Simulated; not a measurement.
# Sn4Se3S: a closer look at a trial structure

The task, for Sn4Se3S: compute bands, density of states and charges, tighten the relaxation, test it by its phonons and get its elastic tensor.

Program: an electronic-structure code. Level of theory: DFT PBE, scalar-relativistic, plane waves, PAW. These are calculated values, not measurements.

1 further run of the same task is left out (it didn't finish).

## (1) Starting point

The structure is tetragonal, space group P4/mmm (No. 123). The conventional cell has a = 4.251 Å, b = 4.251 Å, c = 12.021 Å, α = 90.00°, β = 90.00°, γ = 90.00°. Around Sn (site symmetry 4mm) lie 1 S at 2.94 Å and 5 Se at 3.01 to 3.07 Å. Sn (site symmetry 4/mmm) is surrounded by 2 Se at 2.99 Å and 4 S at 3.01 Å. Sn (site symmetry 4/mmm) is surrounded by 6 Se at 3.01 to 3.02 Å. Se (site symmetry 4mm) has 6 Sn at 2.99 to 3.02 Å as nearest neighbours. Se (site symmetry 4/mmm) has 6 Sn at 3.01 to 3.07 Å as nearest neighbours. S (site symmetry 4/mmm) has 6 Sn at 2.94 to 3.01 Å as nearest neighbours.

Structure file:

```
Sn Se S
1.0
     4.25130    0.00000    0.00000
     0.00000    4.25130    0.00000
     0.00000    0.00000   12.02148
Sn Se S
4 3 1
Direct
  0.00000 0.00000 0.75565
  0.50000 0.50000 0.00000
  0.00000 0.00000 0.24435
  0.50000 0.50000 0.50000
  0.50000 0.50000 0.24878
  0.00000 0.00000 0.50000
  0.50000 0.50000 0.75122
  0.00000 0.00000 0.00000
```

It is the end of an earlier relaxation with the same method, from a generated guess; it is a trial structure. At a tolerance of 0.02 Å it has space group P4/mmm (No. 123); it has 27.16 Å³/atom, an uncorrected energy of -0.42 eV/atom over the elements.

## (2) Static run: bands, density of states and charges

input.yaml

```yaml
crystal:
  lattice:
    - [4.2512993354, 0.0, 0.0]
    - [0.0, 4.2512993354, 0.0]
    - [0.0, 0.0, 12.0214829118]
  atoms:
    - { symbol: Sn, position: [0.0, 0.0, 0.7556513021] }
    - { symbol: Sn, position: [0.5, 0.5, 0.0] }
    - { symbol: Sn, position: [0.0, 0.0, 0.2443486979] }
    - { symbol: Sn, position: [0.5, 0.5, 0.5] }
    - { symbol: Se, position: [0.5, 0.5, 0.2487763711] }
    - { symbol: Se, position: [0.0, 0.0, 0.5] }
    - { symbol: Se, position: [0.5, 0.5, 0.7512236289] }
    - { symbol: S, position: [0.0, 0.0, 0.0] }
basis:
  ecutwfc: 420
kpoints:
  mp_grid: { grid: [8, 8, 4] }
  band_path:
    path:
      - [[0.0, 0.0, 0.0], [0.0, 0.5, 0.0], [0.5, 0.5, 0.0], [0.0, 0.0, 0.0], [0.0, 0.0, 0.5], [0.0, 0.5, 0.5], [0.5, 0.5, 0.5], [0.0, 0.0, 0.5]]
      - [[0.0, 0.5, 0.0], [0.0, 0.5, 0.5]]
      - [[0.5, 0.5, 0.0], [0.5, 0.5, 0.5]]
    npoints: 14
hamiltonian:
  xc: pbe
scf:
  occupations: { method: gaussian, width: 0.02 }
  n_extra_bands: 20
output:
  forces: true
  stress: true
  eigenvalues: true
  populations: true
  dos: { projected: true, de: 0.02, nscf_kmesh: { grid: [10, 10, 5] } }
  bader: true
  write_density: true
  write_potential: true
  elf: true
  volumetric_format: npy
```

Run with:

```
$ dft run input.yaml --threads 1 --pin off --max-ram 2560MiB --backend cpu --events-out ev --progress --plain --runs-dir out
```

Standard output:

```text
Warning: RAYON_NUM_THREADS=1 ignored (pool sized by the plan → 1); use --threads N
scf.n_extra_bands = 20 over 55 filled bands (N_el = 110.0): the run solves 75 bands
Engine: dft, aarch64-unknown-linux-gnu
Pseudopotentials: kind: paw
Pseudopotential: Sn, paw, valence charge 14, recommended cutoff 420 eV (normal), Sn.paw
Pseudopotential: Se, paw, valence charge 16, recommended cutoff 420 eV (normal), Se.paw
Pseudopotential: S, paw, valence charge 6, recommended cutoff 420 eV (normal), S.paw
Functional definition: PBE
  parameter kappa = 0.804
  parameter beta = 0.06672455060314922
  exchange = pbe_x(kappa = kappa, mu = beta*pi^2/3)
  correlation = pbe_c(beta = beta)
Crystal: 8 atoms, lattice volume = 217.271 Å³
Basis set: ecut = 420 eV, 4225 PW (Γ), exchange–correlation on 60×60×162 points (8 copies of the dense FFT grid, shifted against one another)
Bands: 75, of which v1, the nominal top of the filled ones, is band 55 counted from 1 (54 counted from 0)
Symmetry: 16 space group operations
Space group: P4/mmm (ITA 123), of the structure as read, at distance tolerance 6.0e-5 Å
k-points: 45 of 256
Non-local potential: Sn, projectors of the file, l = 0: 2, l = 1: 2, l = 2: 2, l = 3: 2
Non-local potential: Se, projectors of the file, l = 0: 2, l = 1: 2, l = 2: 3, l = 3: 1
Non-local potential: S, projectors of the file, l = 0: 2, l = 1: 2, l = 2: 2
PAW form: soft (Blöchl's): semilocal exchange-correlation on the pseudo side does not see the compensation charge
PAW one-centre angular grid: Sn, 590 points (default); XC on 64 Gauss nodes
PAW one-centre angular grid: Se, 590 points (default); XC on 64 Gauss nodes
PAW one-centre angular grid: S, 110 points (default); XC on 64 Gauss nodes
Initial density: superposition of atomic densities (neutral atoms: chi_scale 0, normalization atom), corrected by the library's trained network
Initial wavefunctions: pseudopotential atomic-orbital guess
Functional: x = pbe(κ = 0.804, μ = 0.2195149727645171), c = pbe(β = 0.06672455060314922)
SCF iter   1: F=—  HF=-41409.520678 eV  |F-HF|=—  |Δ(HF+E_count)|=         —  Δρ=6.87e-4  dr2=4.51e-3  ethr=1.77e-3  ⟨swp⟩=6.2  Hψ=13507  notcnv=0  defer=222
preconditioner: auto → Resta (q_TF=auto, 2.436 Å⁻¹)  ε∞=2.5  [insulator: Δε(μ)=0.165 eV  Ē_g=18.302 eV  σ=0.020 eV  W_gap=1.00  n_scr=56 (ndim 8)  ℏωp=22.5 eV  f_vac=0.011  D(μ)=0.00/eV (n_scr^D=0)  ε∞_Penn≈2.5]
SCF iter   2: F=—  HF=-41409.517818 eV  |F-HF|=—  |Δ(HF+E_count)|=   2.86e-3  Δρ=5.50e-4  dr2=1.47e-3  ethr=4.10e-6  ⟨swp⟩=2.1  Hψ=6645  notcnv=0  defer=552
SCF iter   3: F=—  HF=-41409.517676 eV  |F-HF|=—  |Δ(HF+E_count)|=   1.42e-4  Δρ=3.10e-4  dr2=2.14e-4  ethr=1.34e-6  ⟨swp⟩=2.0  Hψ=3197  notcnv=0  defer=552
SCF iter   4: F=—  HF=-41409.517790 eV  |F-HF|=—  |Δ(HF+E_count)|=   1.14e-4  Δρ=1.37e-4  dr2=6.09e-5  ethr=1.94e-7  ⟨swp⟩=2.0  Hψ=5239  notcnv=0  defer=552
SCF iter   5: F=—  HF=-41409.517854 eV  |F-HF|=—  |Δ(HF+E_count)|=   6.47e-5  Δρ=6.30e-5  dr2=8.37e-6  ethr=5.54e-8  ⟨swp⟩=2.0  Hψ=5245  notcnv=0  defer=554
SCF iter   6: F=—  HF=-41409.517854 eV  |F-HF|=—  |Δ(HF+E_count)|=   4.19e-7  Δρ=3.70e-5  dr2=3.25e-6  ethr=7.61e-9  ⟨swp⟩=2.3  Hψ=4993  notcnv=0  defer=554
SCF iter   7: F=—  HF=-41409.517853 eV  |F-HF|=—  |Δ(HF+E_count)|=   1.21e-6  Δρ=1.49e-5  dr2=4.35e-7  ethr=2.95e-9  ⟨swp⟩=2.1  Hψ=4473  notcnv=0  defer=554
SCF iter   8: F=-41409.517853 eV  HF=-41409.517853 eV  |F-HF|=7.89e-9  |Δ(HF+E_count)|=   1.62e-7  Δρ=2.42e-6  dr2=1.70e-8  ethr=9.09e-11  ⟨swp⟩=19.0  Hψ=29163  notcnv=0
SCF 1 converged in 8 iterations: F = -41409.517853 eV  dr2 = 1.70e-8
NSCF: frozen V_eff on 129 k-points
NSCF: frozen V_eff on 63 k-points
SCF converged after 8 iterations
Free energy (F): -41409.517853 eV
Harris-Foulkes:  -41409.517853 eV  (|F-HF|=7.89e-9)
Internal energy: -41409.517853 eV  (E = F + TS)
E sigma→0 (E₀):  -41409.517853 eV
Fermi energy:    8.848405 eV
--- Per-component energies (eV) ---
  E_band       = -1563.484151
  E_kinetic    = 1198.415314
  E_local      = -11738.010260  (includes V_loc(G=0)·N_el)
  E_nonlocal   = -1890.346571
  E_hartree    = 6188.829874
  E_xc         = -1942.499139
  E_vxc        = -767.413040  (∫ρ·V_xc dr)
  E_paw        = -22863.707483  (= ΣΔE_a)
  E_vpaw       = -743.780593  (= ΣTr[D̂ρ^β])
  E_aug_tail   = -0.001875  (compensation charges beyond the density's cutoff)
  E_ewald      = -10362.197713
  E_smearing   = -0.000000  (= −TS)
  E_closure    = -0.000000  (closes the sum)
  Σ components = -41409.517853   (vs F -41409.517853, Δ=0.00e0)
--- Forces (eV/Å), atoms counted from 1 ---
  atom   1  Sn     0.00000000     0.00000000     0.00327287
  atom   2  Sn    -0.00000000    -0.00000000    -0.00000000
  atom   3  Sn    -0.00000000     0.00000000    -0.00327287
  atom   4  Sn     0.00000000    -0.00000000    -0.00000000
  atom   5  Se    -0.00000000     0.00000000    -0.00666019
  atom   6  Se    -0.00000000     0.00000000     0.00000000
  atom   7  Se     0.00000000     0.00000000     0.00666019
  atom   8  S     -0.00000000     0.00000000     0.00000000
  max |Σ_I F_I| component: 4.96e-28 eV/Å
--- Stress (GPa, compression-positive) ---
        0.004130      -0.000000       0.000000
       -0.000000       0.004130       0.000000
        0.000000       0.000000      -0.041541
  P = ⅓ Tr σ = -0.0111 GPa (-0.111 kbar)
--- Band table (eV; the first three rows and the last of 45) ---
  k-point 0: bands = ["-39.0073", "-39.0073", "-39.0071", "-39.0071", "-39.0057", "-39.0057", "-39.0054", "-39.0054", "-39.0054", "-39.0054", "-38.9040", "-38.9024", "-38.8965", "-38.8965", "-38.8960", "-13.0631", "-13.0545", "-13.0455", "-13.0421", "-13.0421", "-12.9674", "-12.9651", "-12.9620", "-12.9619", "-12.9523", "-12.9522", "-12.9505", "-12.9505", "-12.9503", "-12.9503", "-12.9089", "-12.8926", "-12.8881", "-12.8881", "-12.8826", "-5.0988", "-4.6831", "-4.4219", "-3.8349", "2.1989", "2.2868", "2.6981", "3.2751", "3.5844", "5.0534", "5.0534", "5.6703", "5.6703", "5.7061", "5.7061", "6.4195", "6.4526", "6.4526", "6.9629", "7.0242", "10.6623", "10.8049", "11.7717", "12.6250", "12.7380", "12.8493", "12.8493", "13.0021", "13.1045", "13.1045", "13.1567", "13.1567", "13.9486", "13.9486", "14.4088", "14.5930", "14.5985", "14.5985", "16.7797", "16.7996"]
  k-point 1: bands = ["-39.0073", "-39.0073", "-39.0071", "-39.0071", "-39.0057", "-39.0057", "-39.0054", "-39.0054", "-39.0054", "-39.0054", "-38.9040", "-38.9024", "-38.8965", "-38.8965", "-38.8960", "-13.0631", "-13.0545", "-13.0455", "-13.0421", "-13.0421", "-12.9673", "-12.9652", "-12.9620", "-12.9619", "-12.9523", "-12.9522", "-12.9507", "-12.9507", "-12.9500", "-12.9500", "-12.9089", "-12.8926", "-12.8881", "-12.8881", "-12.8826", "-5.0651", "-4.7985", "-4.2942", "-3.8813", "2.0969", "2.3710", "2.5848", "3.3853", "3.7958", "5.0958", "5.0958", "5.4374", "5.4374", "5.8240", "5.9591", "5.9591", "6.3893", "6.3893", "6.7284", "7.7521", "10.2128", "11.8290", "11.8453", "12.2840", "12.2898", "12.7981", "12.7981", "12.9737", "12.9737", "13.1781", "13.3497", "13.3497", "13.8731", "13.8731", "14.0080", "14.3093", "14.8929", "14.8929", "16.6372", "16.6372"]
  k-point 2: bands = ["-39.0073", "-39.0073", "-39.0071", "-39.0071", "-39.0057", "-39.0057", "-39.0054", "-39.0054", "-39.0054", "-39.0054", "-38.9040", "-38.9024", "-38.8965", "-38.8965", "-38.8960", "-13.0631", "-13.0545", "-13.0455", "-13.0421", "-13.0421", "-12.9673", "-12.9653", "-12.9620", "-12.9619", "-12.9523", "-12.9522", "-12.9509", "-12.9509", "-12.9499", "-12.9499", "-12.9089", "-12.8926", "-12.8881", "-12.8881", "-12.8826", "-4.9947", "-4.9195", "-4.1710", "-3.9542", "2.1349", "2.1497", "2.9464", "2.9988", "4.7165", "4.7256", "5.1873", "5.1873", "5.2736", "5.2736", "6.1753", "6.1753", "6.2447", "6.2447", "7.2433", "7.5506", "10.9149", "11.0998", "12.0004", "12.0009", "12.7584", "12.7584", "12.9080", "12.9080", "12.9086", "13.1573", "13.5260", "13.5260", "13.6973", "13.7455", "13.7455", "13.7965", "15.6278", "15.6278", "15.6310", "15.6310"]
  k-point 44: bands = ["-39.0074", "-39.0074", "-39.0070", "-39.0070", "-39.0055", "-39.0055", "-39.0054", "-39.0054", "-39.0054", "-39.0054", "-38.9041", "-38.9023", "-38.8965", "-38.8965", "-38.8959", "-13.0648", "-13.0457", "-13.0457", "-13.0446", "-13.0431", "-12.9772", "-12.9737", "-12.9547", "-12.9546", "-12.9546", "-12.9527", "-12.9527", "-12.9525", "-12.9409", "-12.9409", "-12.9042", "-12.8960", "-12.8909", "-12.8909", "-12.8716", "-3.9961", "-3.9938", "-3.8425", "-3.6324", "2.1064", "2.1402", "2.1736", "2.2217", "3.4636", "3.4636", "3.4641", "3.4641", "4.6711", "4.6711", "4.7508", "4.7508", "6.0957", "6.1925", "6.2934", "6.3608", "12.0540", "12.0747", "12.1952", "12.2310", "12.2310", "12.2862", "12.3353", "12.3353", "13.6524", "13.6524", "14.3634", "14.3634", "14.3716", "14.3716", "14.5754", "14.5754", "18.3774", "18.3774", "18.6108", "18.6108"]
--- Löwdin populations: 8 sites ---
  site symbol       q [e]
     0     Sn     13.6124
     1     Sn     13.5539
     2     Sn     13.6124
     3     Sn     13.6306
     4     Se     16.3089
     5     Se     16.3243
     6     Se     16.3089
     7      S      6.4223
  spilling = 0.002056 (of n_electrons = 110.000000)
--- Bader charges: 8 sites ---
  site symbol  charge [e]  shift [e]
     0     Sn      0.8899     0.0000
     1     Sn      0.9560     0.0000
     2     Sn      0.8899     0.0000
     3     Sn      0.8676     0.0000
     4     Se     -0.8666     0.0000
     5     Se     -0.8667     0.0000
     6     Se     -0.8666     0.0000
     7      S     -1.0034     0.0000
  estimated error of the sums over rays = 3.5e-4 e
```

It took 5.5 min on 1 thread of Arm Neoverse N1, shared host; peak memory 1.3 GiB.

Site by site:

| atom | Löwdin electrons | Bader charge (e) | Bader volume (Å³) |
| --- | --- | --- | --- |
| Sn1 | 13.61 | +0.89 | 24.3 |
| Sn2 | 13.55 | +0.96 | 24.4 |
| Sn3 | 13.61 | +0.89 | 24.3 |
| Sn4 | 13.63 | +0.87 | 24.3 |
| Se5 | 16.31 | -0.87 | 30.4 |
| Se6 | 16.32 | -0.87 | 30.8 |
| Se7 | 16.31 | -0.87 | 30.4 |
| S8 | 6.42 | -1.00 | 28.4 |

The Löwdin counts miss 0.23 of the 110 electrons, which the atomic orbitals do not span, so they are no charges.

From bands.tsv, the levels nearest the gap at the path's corners, in eV from the valence-band top:

```tsv
point	band 52	band 53	band 54	band 55	band 56	band 57	band 58	band 59
Γ	-2.34	-2.34	-1.83	-1.77	1.87	2.02	2.98	3.83
X	-0.82	-0.68	-0.15	-0.08	0.37	0.41	1.00	1.08
M	-3.73	-3.70	-1.07	-0.91	1.41	1.42	2.98	2.98
Γ	-2.34	-2.34	-1.83	-1.77	1.87	2.02	2.98	3.83
Z	-2.55	-2.55	-1.55	-1.24	2.12	2.31	3.21	3.21
R	-0.72	-0.42	-0.35	-0.32	0.49	0.50	0.56	0.60
A	-2.70	-2.60	-2.50	-2.43	3.26	3.28	3.40	3.44
Z	-2.55	-2.55	-1.55	-1.24	2.12	2.31	3.21	3.21
X	-0.82	-0.68	-0.15	-0.08	0.37	0.41	1.00	1.08
R	-0.72	-0.42	-0.35	-0.32	0.49	0.50	0.56	0.60
M	-3.73	-3.70	-1.07	-0.91	1.41	1.42	2.98	2.98
A	-2.70	-2.60	-2.50	-2.43	3.26	3.28	3.40	3.44
```

Highest filled and lowest empty level along the path:

```
distance (1/Å)  highest filled (eV)  lowest empty (eV)
          0.00                -1.77               1.87
          0.21                -1.49               1.60
          0.42                -0.81               0.89
          0.63                -0.15               0.31
          0.84                -0.06               0.09
          1.06                -0.83               0.79
          1.27                -0.93               1.23
          1.48                -0.91               1.41
          1.78                -0.97               1.19
          2.08                -0.53               0.82
          2.37                -1.61               1.74
          2.56                -1.50               1.68
          2.63                -1.08               1.42
          2.71                -1.06               1.62
          2.78                -1.24               2.12
          3.00                -1.27               2.10
          3.21                -0.95               1.63
          3.42                -0.15               0.46
          3.63                -0.57               0.60
          3.84                -1.98               1.90
          4.05                -2.46               2.90
          4.26                -2.43               3.26
          4.56                -2.16               2.52
          4.86                -0.79               1.14
          5.16                -1.25               2.11
          5.33                -0.08               0.36
          5.40                -0.02               0.16
          5.48                -0.12               0.23
          5.55                -0.31               0.46
          5.61                -0.98               1.48
          5.68                -1.40               1.91
          5.76                -1.97               2.56
          5.83                -2.43               3.26
```

States per cell in windows of 1 eV, from dos.tsv and pdos.tsv (zero at the valence-band top):

```csv
from,to,total,Sn 5s,Sn 5p,Se 4p,S 3p
-8,-7,5.42,3.54,0.13,1.20,0.36
-7,-6,2.33,1.54,0.06,0.39,0.12
-6,-5,0.68,0.13,0.22,0.23,0.06
-5,-4,3.39,0.12,1.24,1.49,0.49
-4,-3,6.74,0.19,1.88,3.23,1.34
-3,-2,7.04,0.32,1.17,4.00,1.42
-2,-1,3.97,0.80,0.68,1.78,0.60
-1,0,2.34,0.55,0.43,1.07,0.19
0,1,1.42,0.05,0.99,0.13,0.05
1,2,5.35,0.10,4.14,0.45,0.16
2,3,5.29,0.11,3.63,0.76,0.31
3,4,7.83,0.08,4.28,1.32,0.53
4,5,4.46,0.03,2.23,1.07,0.19
5,6,3.72,0.01,0.98,0.46,0.06
```

A further 78 or so states lie below the table's range.

Density in a lattice plane of the grid's cell (edges 4.25 and 12.02 Å, at 0.000 of the third edge), which holds Sn and Se and S.

Values in e/Å³, 12 rows by 6 columns:
```
 0.54  0.26  0.06  0.02  0.06  0.26
 0.73  0.27  0.06  0.03  0.06  0.27
15.62  2.09  0.13  0.06  0.13  2.09
 0.43  0.20  0.05  0.03  0.05  0.20
 0.58  0.29  0.07  0.03  0.07  0.29
41.41  1.83  0.17  0.06  0.17  1.83
 0.58  0.29  0.07  0.03  0.07  0.29
 0.43  0.20  0.05  0.03  0.05  0.20
15.62  2.09  0.13  0.06  0.13  2.09
 0.73  0.27  0.06  0.03  0.06  0.27
 0.54  0.26  0.06  0.02  0.06  0.26
-0.01  0.97  0.15  0.05  0.15  0.97
```
Columns run along the first of these edges and rows up along the second, over one cell in 6 and 12 even steps from the bottom left corner. Atoms in the plane (fractional): Sn at (0.00, 0.76), Sn at (0.00, 0.24), Se at (0.00, 0.50), S at (0.00, 0.00).

ELF in the same plane.

Values, 12 rows by 6 columns:
```
0.82 0.67 0.16 0.02 0.16 0.67
0.33 0.31 0.12 0.03 0.12 0.31
0.00 0.27 0.25 0.06 0.25 0.27
0.33 0.30 0.09 0.03 0.09 0.30
0.77 0.68 0.21 0.03 0.21 0.68
0.12 0.75 0.50 0.06 0.50 0.75
0.77 0.68 0.21 0.03 0.21 0.68
0.33 0.30 0.09 0.03 0.09 0.30
0.00 0.27 0.25 0.06 0.25 0.27
0.33 0.31 0.12 0.03 0.12 0.31
0.82 0.67 0.16 0.02 0.16 0.67
0.03 0.82 0.48 0.05 0.48 0.82
```
Columns run along the first of these edges and rows up along the second, over one cell in 6 and 12 even steps from the bottom left corner. Atoms in the plane (fractional): Sn at (0.00, 0.76), Sn at (0.00, 0.24), Se at (0.00, 0.50), S at (0.00, 0.00).

Both are smooth fields of the valence electrons: close to the nuclei they are not physical.

Outside the cores ELF peaks at 0.87 in the shell around S, 0.8 Å from S; 0.80 in the shell around Se, 0.9 Å from Se.

(Continued in part 2 of 3.)
